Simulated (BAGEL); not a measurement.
# C2HBF2 (SMILES C#CB(F)F) at B3LYP/6-31G(d) (density fitting with qzvpp-jkfit, spherical functions)

Aim: the energy change on altering one bond length of C2HBF2 at B3LYP/6-31G* (density fitting with qzvpp-jkfit, spherical functions), from 2 runs. 

Program for the calculation: BAGEL 1.2.2.

2 further runs of the same task are left out: 2 set aside as unsound or not needed.

**1. The system as given**

C2HBF2 has 6 atoms, charge 0, and is taken as a singlet. SMILES: `C#CB(F)F`. The coordinates come from a PBE0-D4/def2-TZVP relaxation.

Bond lengths: C1–C2 1.203 Å, C2–B3 1.521 Å, B3–F4 1.316 Å, B3–F5 1.316 Å, C1–H6 1.066 Å. Angles: C1–C2–B3 180.0°, C2–B3–F4 121.1°, C2–B3–F5 121.1°, F4–B3–F5 117.8°, C2–C1–H6 180.0°.

**2. A single-point energy at B3LYP/6-31G(d) (density fitting with qzvpp-jkfit, spherical functions)**

Input file input.json:

```json
{ "bagel" : [

{
  "title" : "molecule",
  "basis" : "6-31gs.json",
  "df_basis" : "qzvpp-jkfit",
  "angstrom" : true,
  "geometry" : [
    { "atom" : "C", "xyz" : [      -0.883700,       0.450800,       1.253400 ] },
    { "atom" : "C", "xyz" : [      -0.218600,       0.106200,       0.311700 ] },
    { "atom" : "B", "xyz" : [       0.622000,      -0.329200,      -0.878400 ] },
    { "atom" : "F", "xyz" : [       0.153600,      -1.179500,      -1.766600 ] },
    { "atom" : "F", "xyz" : [       1.841700,       0.131700,      -1.054100 ] },
    { "atom" : "H", "xyz" : [      -1.473000,       0.756000,       2.087900 ] }
  ]
},

{
  "title" : "ks",
  "xc_func" : "b3lyp"
},

{
  "title" : "print",
  "file" : "orbitals.molden",
  "orbitals" : true
}

]}
```

The basis set 6-31G* is read from a file made from the Basis Set Exchange's data (not shown).

Started as:

```
$ BAGEL_NUM_THREADS=1 BAGEL input.json > input.out
```

Log:

```text
* using 1 threads per process

  ===============================================================
  ===============================================================

  *** Geometry ***

  { "atom" : "C", "xyz" : [     -1.669951,      0.851889,      2.368583 ] },
  { "atom" : "C", "xyz" : [     -0.413094,      0.200689,      0.589028 ] },
  { "atom" : "B", "xyz" : [      1.175410,     -0.622098,     -1.659935 ] },
  { "atom" : "F", "xyz" : [      0.290262,     -2.228932,     -3.338390 ] },
  { "atom" : "F", "xyz" : [      3.480309,      0.248877,     -1.991960 ] },
  { "atom" : "H", "xyz" : [     -2.783567,      1.428633,      3.945559 ] },

  Number of auxiliary basis functions:      397

  Since a DF basis is specified, we compute 2- and 3-index integrals:
    o Being stored without compression. Storage requirement is 0.016 GB

  Number of basis functions:       72
  Number of electrons      :       36

    * METHOD: MOLECULE                             0.15

  *** Kohn-Sham DFT ***

    * Removing 9564 points whose weight is below 1.00e-10
    * Grid points: 79872

  === Nuclear Repulsion ===
   133.5217771617

       - DIIS with orbital gradients will be used.

  === KS iteration (b3lyp / 6-31gs.json) ===
      0       -268.64561305          0.16267486           0.22
      1       -190.88245852          0.21368109           0.21
      2       -207.29369753          0.19103306           0.21
      3       -294.91579609          0.10204730           0.21
      4       -298.95359276          0.07582754           0.22
      5       -301.20095309          0.02453240           0.21
      6       -301.20001276          0.02378384           0.21
      7       -301.35968234          0.01178155           0.21
      8       -301.39407117          0.00478079           0.21
      9       -301.40130017          0.00117909           0.21
     10       -301.40172986          0.00013330           0.21
     11       -301.40173619          0.00001776           0.21
     12       -301.40173630          0.00000269           0.22
     13       -301.40173630          0.00000240           0.21
     14       -301.40173630          0.00000048           0.21
     15       -301.40173630          0.00000010           0.21
     16       -301.40173630          0.00000007           0.20
     17       -301.40173630          0.00000001           0.21
     18       -301.40173630          0.00000001           0.21
    * SCF iteration converged.

    * Permanent dipole moment:
           (    0.388914,    -0.201697,    -0.550991) a.u.

    * METHOD: KS                                   4.37

    * METHOD: PRINT                                0.01

  ===============================================================
```

Run time: 4.8 s. Hardware: 1 thread of Arm Neoverse V1, shared host; peak memory 0.29 GiB.

**3. The distorted shape**

Input file input.json:

```json
{ "bagel": [

{
  "title": "molecule",
  "basis": "6-31gs.json",
  "df_basis": "qzvpp-jkfit",
  "angstrom": "true",
  "geometry": [
    { "atom": "C", "xyz": [      -1.303975,       0.668487,       1.848414 ] },
    { "atom": "C", "xyz": [      -0.638875,       0.323887,       0.906714 ] },
    { "atom": "B", "xyz": [       0.622000,      -0.329200,      -0.878400 ] },
    { "atom": "F", "xyz": [       0.153600,      -1.179500,      -1.766600 ] },
    { "atom": "F", "xyz": [       1.841700,       0.131700,      -1.054100 ] },
    { "atom": "H", "xyz": [      -1.893275,       0.973687,       2.682914 ] }
  ]
},

{ "title": "ks", "xc_func": "b3lyp" },

{ "title": "print", "file": "orbitals.molden", "orbitals": "true" }

]}
```

The basis set 6-31G* is read from a file made from the Basis Set Exchange's data (not shown).

Started as:

```
$ BAGEL_NUM_THREADS=1 BAGEL input.json > input.out
```

Log:

```text
* using 1 threads per process

  ===============================================================
  ===============================================================

  *** Geometry ***

  { "atom" : "C", "xyz" : [     -2.464156,      1.263257,      3.492996 ] },
  { "atom" : "C", "xyz" : [     -1.207299,      0.612058,      1.713441 ] },
  { "atom" : "B", "xyz" : [      1.175410,     -0.622098,     -1.659935 ] },
  { "atom" : "F", "xyz" : [      0.290262,     -2.228932,     -3.338390 ] },
  { "atom" : "F", "xyz" : [      3.480309,      0.248877,     -1.991960 ] },
  { "atom" : "H", "xyz" : [     -3.577771,      1.840002,      5.069973 ] },

  Number of auxiliary basis functions:      397

  Since a DF basis is specified, we compute 2- and 3-index integrals:
    o Being stored without compression. Storage requirement is 0.016 GB

  Number of basis functions:       72
  Number of electrons      :       36

    * METHOD: MOLECULE                             0.15

  *** Kohn-Sham DFT ***

    * Removing 8720 points whose weight is below 1.00e-10
    * Grid points: 80716

  === Nuclear Repulsion ===
   120.5981612033

       - DIIS with orbital gradients will be used.

  === KS iteration (b3lyp / 6-31gs.json) ===
      0       -264.07013381          0.13591652           0.21
      1       -190.88051778          0.13250312           0.20
      2       -203.61839805          0.17878140           0.20
      3       -264.95348534          0.13374822           0.20
      4       -269.66009443          0.13333847           0.20
      5       -268.23510130          0.13466002           0.20
      6       -268.55134242          0.13201407           0.20
      7       -174.11102858          0.15484590           0.20
      8       -270.12672681          0.13164151           0.21
      9       -286.20455138          0.12583774           0.21
     10       -287.10041376          0.12416228           0.20
     11       -283.78767199          0.13406888           0.21
     12       -269.34913057          0.12866263           0.21
     13       -300.97458325          0.03138762           0.21
     14       -300.23073824          0.05836975           0.21
     15       -301.22103392          0.01314706           0.21
     16       -301.27571544          0.00454406           0.21
     17       -301.28609916          0.00161756           0.21
     18       -301.28696192          0.00028259           0.21
     19       -301.28697819          0.00017191           0.21
     20       -301.28698535          0.00008728           0.21
     21       -301.28698739          0.00002887           0.21
     22       -301.28698762          0.00000899           0.21
     23       -301.28698762          0.00000948           0.22
     24       -301.28698765          0.00000173           0.21
     25       -301.28698765          0.00000034           0.21
     26       -301.28698765          0.00000027           0.21
     27       -301.28698765          0.00000015           0.21
     28       -301.28698765          0.00000005           0.20
     29       -301.28698765          0.00000002           0.21
     30       -301.28698765          0.00000002           0.21
     31       -301.28698765          0.00000001           0.21
    * SCF iteration converged.

    * Permanent dipole moment:
           (   -0.190765,     0.098581,     0.269719) a.u.

    * METHOD: KS                                   6.98

    * METHOD: PRINT                                0.01

  ===============================================================
```

It took 7.5 s on 1 thread of Arm Neoverse V1, shared host; peak memory 0.29 GiB.

**4. Results**

At B3LYP/6-31G* (density fitting with qzvpp-jkfit, spherical functions):

| quantity | value |
| --- | --- |
| first shape: total energy | -301.40174 Eh |
| first shape: dipole moment | 1.79 D |
| first shape: HOMO energy | -8.19 eV |
| first shape: LUMO energy | -1.19 eV |
| first shape: HOMO–LUMO gap | 7.00 eV |
| distorted shape: total energy | -301.28699 Eh |
| distorted shape: dipole moment | 0.88 D |
| distorted shape: HOMO energy | -7.30 eV |
| distorted shape: LUMO energy | -1.56 eV |
| distorted shape: HOMO–LUMO gap | 5.74 eV |
| energy change with the C2–B3 bond stretched from 1.521 to 2.281 Å | 3.122 eV |

With the C2–B3 bond stretched from 1.521 to 2.281 Å the energy rises by 3.12 eV (301 kJ/mol). The first shape isn't relaxed at this level, so the change isn't measured from a minimum.
